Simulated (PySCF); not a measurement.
# C4H10Se: runs on many settings, part 2 of 2

PySCF 2.14.0. Atoms count from 0. The steps go on from the part before.

### 5 NMR shieldings: KT2/6-31G* in methanol

What the job is given:

```
{"job": {"kind": "nmr", "xc": "KT2", "basis": "6-31G*", "solvent": "methanol", "pop": false, "scf": {"aux": "def2-universal-jkfit", "conv": 1e-06}}, "charge": 0, "multiplicity": 1}
C     -2.072270     0.613192     0.467609
C     -0.939429    -0.005186    -0.341784
C      0.356579    -0.075006     0.463873
C      1.475996    -0.684043    -0.359704
Se     3.182007    -0.789104     0.627214
H     -2.271899     0.020877     1.357473
H     -2.982889     0.661315    -0.124828
H     -1.811831     1.622099     0.779745
H     -0.771203     0.588530    -1.243363
H     -1.223512    -1.011855    -0.656256
H      0.640015     0.932523     0.780596
H      0.198266    -0.674171     1.363493
H      1.662787    -0.113466    -1.271055
H      1.250521    -1.716730    -0.632706
H      3.302448     0.639015     0.825332
```

With the program's defaults for keys left out, this is: GIAO KT2/6-31G* NMR shielding, non-relativistic, IEF-PCM methanol.

The log of the run:

```text
final grid: 111632 points
cycle   1  E = -2571.7462368719  dE = -6.897e-01  |g| = 5.211e-01  |ddm| = 3.335e+00
cycle   2  E = -2571.6821426659  dE =  6.409e-02  |g| = 7.183e-01  |ddm| = 1.438e+00
cycle   3  E = -2571.8202290841  dE = -1.381e-01  |g| = 7.181e-02  |ddm| = 8.361e-01
cycle   4  E = -2571.8215069995  dE = -1.278e-03  |g| = 2.549e-02  |ddm| = 1.254e-01
cycle   5  E = -2571.8216418367  dE = -1.348e-04  |g| = 6.174e-03  |ddm| = 2.597e-02
cycle   6  E = -2571.8216507311  dE = -8.894e-06  |g| = 2.393e-03  |ddm| = 8.602e-03
cycle   7  E = -2571.8216520919  dE = -1.361e-06  |g| = 2.996e-04  |ddm| = 2.509e-03
cycle   8  E = -2571.8216521177  dE = -2.574e-08  |g| = 1.041e-04  |ddm| = 4.563e-04
converged SCF energy = -2571.8216521177

GIAO shielding tensors (ppm)
atom      isotropic    diamagn.    paramagn.     s11        s22        s33       span
  0 C      179.339     248.015     -68.676    168.405    173.701    195.911     27.506
  1 C      167.869     245.643     -77.774    154.532    166.804    182.270     27.738
  2 C      151.780     246.154     -94.374    124.726    145.105    185.510     60.784
  3 C      164.579     247.578     -82.999    140.942    166.608    186.186     45.244
  4 Se    1932.706    2999.113   -1066.407   1617.903   1796.313   2383.902    765.999
  5 H       31.377      30.064       1.312     27.508     29.921     36.701      9.193
  6 H       31.138      29.244       1.894     26.660     28.732     38.024     11.364
  7 H       31.404      30.200       1.204     27.490     30.035     36.687      9.198
  8 H       30.754      31.384      -0.630     25.953     31.366     34.943      8.990
  9 H       30.746      31.232      -0.487     25.957     31.243     35.038      9.082
 10 H       30.571      32.246      -1.675     25.417     32.501     33.795      8.379
 11 H       30.267      31.463      -1.195     25.637     32.123     33.042      7.406
 12 H       29.224      30.045      -0.821     21.893     30.225     35.555     13.661
 13 H       30.015      29.550       0.465     23.828     30.131     36.087     12.260
 14 H       30.271      28.934       1.337     21.309     27.263     42.241     20.932
```

Run time: 15 s. Hardware: 1 thread of Intel Xeon at 2.70GHz, shared host; peak memory 0.78 GiB.

In short: σ C2 151.8, C3 164.6, C1 167.9, C0 179.3, H12 29.62, H14 30.27 ppm (means over like atoms).

### 6 TDDFT and polarisability: PBE0/6-311G**

Same as in step 5 but for these lines:

```diff
@@ -1,4 +1,4 @@
-{"job": {"kind": "nmr", "xc": "KT2", "basis": "6-31G*", "solvent": "methanol", "pop": false, "scf": {"aux": "def2-universal-jkfit", "conv": 1e-06}}, "charge": 0, "multiplicity": 1}
+{"job": {"kind": "uv", "xc": "PBE0", "basis": "6-311G**", "nstates": 25, "ntriplets": 2, "tda": false, "scf": {"max_cycle": 89}}, "charge": 0, "multiplicity": 1}
 C     -2.072270     0.613192     0.467609
-C     -0.939429    -0.005186    -0.341784
+C     -1.165997     0.118490    -0.179905
 C      0.356579    -0.075006     0.463873
```

With the program's defaults for keys left out, this is: TDDFT PBE0/6-311G**, vertical, gas phase, core orbitals frozen in the response.

The log of the run:

```text
final grid: 111632 points
cycle   1  E = -2559.3344575946  dE = -2.292e+00  |g| = 1.716e+00  |ddm| = 2.947e+00
cycle   2  E = -2559.3162510005  dE =  1.821e-02  |g| = 8.265e-01  |ddm| = 7.881e-01
cycle   3  E = -2559.3684258439  dE = -5.217e-02  |g| = 4.402e-01  |ddm| = 6.965e-01
cycle   4  E = -2559.4047417107  dE = -3.632e-02  |g| = 7.220e-02  |ddm| = 3.386e-01
cycle   5  E = -2559.4059549630  dE = -1.213e-03  |g| = 8.760e-03  |ddm| = 5.936e-02
cycle   6  E = -2559.4059684785  dE = -1.352e-05  |g| = 3.781e-03  |ddm| = 9.038e-03
cycle   7  E = -2559.4059721078  dE = -3.629e-06  |g| = 9.993e-04  |ddm| = 4.249e-03
cycle   8  E = -2559.4059723545  dE = -2.468e-07  |g| = 1.864e-04  |ddm| = 8.957e-04
cycle   9  E = -2559.4059723623  dE = -7.736e-09  |g| = 7.655e-05  |ddm| = 2.088e-04
cycle  10  E = -2559.4059723638  dE = -1.550e-09  |g| = 9.705e-06  |ddm| = 7.277e-05
cycle  11  E = -2559.4059723639  dE = -2.683e-11  |g| = 2.665e-06  |ddm| = 1.347e-05
converged SCF energy = -2559.4059723639

Static polarisability (au): isotropic 75.103, principal 60.801 66.641 97.866

Singlet excitations
state   eV       nm        f      main configurations
  1   4.9382    251.1   0.00045   H->L 0.98
  2   6.0496    204.9   0.00646   H->L+1 0.98
  3   6.8709    180.4   0.00587   H->L+2 0.63, H-1->L 0.30
  4   7.0177    176.7   0.09031   H-1->L 0.67, H->L+2 0.28
  5   7.2471    171.1   0.00479   H->L+3 0.95
  6   7.3131    169.5   0.00313   H-2->L 0.95
  7   7.3986    167.6   0.00321   H->L+4 0.94
  8   7.7971    159.0   0.06549   H-1->L+1 0.85
  9   7.9997    155.0   0.07587   H-1->L+2 0.57, H->L+5 0.28
 10   8.0666    153.7   0.00416   H-2->L+2 0.69, H-1->L+3 0.12
 11   8.1459    152.2   0.02798   H->L+5 0.59, H-1->L+2 0.25
 12   8.2462    150.4   0.03147   H-2->L+1 0.68, H-1->L+3 0.20
 13   8.2953    149.5   0.04892   H-1->L+3 0.51, H-2->L+2 0.21, H-2->L+1 0.13
 14   8.4049    147.5   0.09214   H-3->L 0.77
 15   8.4609    146.5   0.02546   H-1->L+4 0.68, H-2->L+3 0.21
 16   8.6401    143.5   0.00493   H->L+6 0.79, H->L+7 0.13
 17   8.7187    142.2   0.14765   H-2->L+4 0.84
 18   8.8256    140.5   0.09380   H->L+7 0.34, H-2->L+3 0.20, H-1->L+4 0.15
 19   8.8526    140.1   0.19540   H-2->L+3 0.38, H->L+7 0.37
 20   8.9361    138.7   0.03222   H-4->L 0.65, H-3->L+1 0.13
 21   9.0511    137.0   0.10252   H->L+8 0.55, H-3->L+1 0.15, H->L+9 0.15
 22   9.1184    136.0   0.05338   H-3->L+1 0.46, H->L+9 0.35
 23   9.1679    135.2   0.15454   H->L+9 0.40, H->L+8 0.20, H-4->L 0.11
 24   9.3183    133.1   0.01287   H-1->L+5 0.77
 25   9.4652    131.0   0.03156   H-5->L 0.68, H-6->L 0.10

Triplet excitations (Tamm-Dancoff, eV): 4.4111 5.3501
```

It took 56 s on 1 thread of Intel Xeon at 2.70GHz, shared host; peak memory 0.87 GiB.

A normal end doesn't make this result sound: one atom of the first bond was moved so that the bond is 0.8 times as long. Its HOMO lies at -6.41 eV, against -6.42 eV in step 3 (PBE0/def2-SVPD), a different level, so the two don't compare directly.

### 7 Side by side: NMR shifts

Isotropic shieldings (ppm) of some atoms, chosen among heavy atoms and hydrogens apart, means over like atoms, with basis size and wall time:

```csv
run,C2,C3,C1,C0,H8,H5,Se4,functions,time
PBE0/pcSseg-1,141.9,156.2,157.6,170.0,30.44,30.65,1787,159,38 s
KT2/6-31G* in methanol,151.8,164.6,167.9,179.3,30.75,31.31,1933,108,15 s
```

### 8 What came out

This closing draws on all 2 parts.

```
                                                              quantity                                            value
                                13C shifts against TMS (PBE0/pcSseg-1)                       45.1, 30.7, 29.3, 16.9 ppm
1H shifts against TMS (PBE0/pcSseg-1, means over atoms taken as alike)                 2.40, 1.68, 1.58, 1.27, 1.06 ppm
                             77Se shifts against Me2Se (PBE0/pcSseg-1)                                          -28 ppm
                                       lowest singlet (PBE0/def2-SVPD)                      4.87 eV (255 nm), f = 0.003
                              brightest single state of those computed                      state 6, 7.31 eV, f = 0.052
                                                        lowest triplet                                          4.41 eV
                 largest coupling of the table (BHandHLYP/Sadlej pVTZ)                         1J(C,H) C3–H12, 144.1 Hz
                                         range of the shielding of Se4                                 1787 to 1933 ppm
                                         property runs in this session  5, of which 0 failed and 1 gave unsound results
```

What this shows: Single values in the summary come from the first run of each kind that ended normally (PBE0/pcSseg-1; PBE0/def2-SVPD; BHandHLYP/Sadlej pVTZ), which need not be the best level. At PBE0/pcSseg-1: The largest span, 930 ppm, is at Se4, where the paramagnetic term is -1210 ppm. The lowest singlet, at 4.87 eV, is HOMO→LUMO 0.95 and is weak; of the 6 states computed, the strongest absorption comes from state 6 at 7.31 eV (the last computed, so partners may be missing). The lowest triplet lies 0.45 eV below the lowest singlet (triplets in Tamm-Dancoff, singlets in full TDDFT). States above −ε(HOMO) lie where TDDFT describes them poorly and they hang on the basis; the brightest is among them. In the run at BHandHLYP/Sadlej pVTZ, the largest coupling of the table is C3–H12 (mean over like pairs), 144.1 Hz, of which the Fermi-contact term gives 143.1 Hz. Couplings across rotatable bonds belong to this one conformer; where others are populated, the observed values are averages, and the simulated multiplets take (2 J gauche + J anti)/3 across rotating chain bonds. In ppm, Se4 moves most: its shielding spreads over 146 ppm, from 1787 (PBE0/pcSseg-1) to 1933 (KT2/6-31G* in methanol). Spin-orbit coupling is left out, which matters for shieldings and couplings at and beside the heavy atoms. Couplings from bases without tight functions are rough.
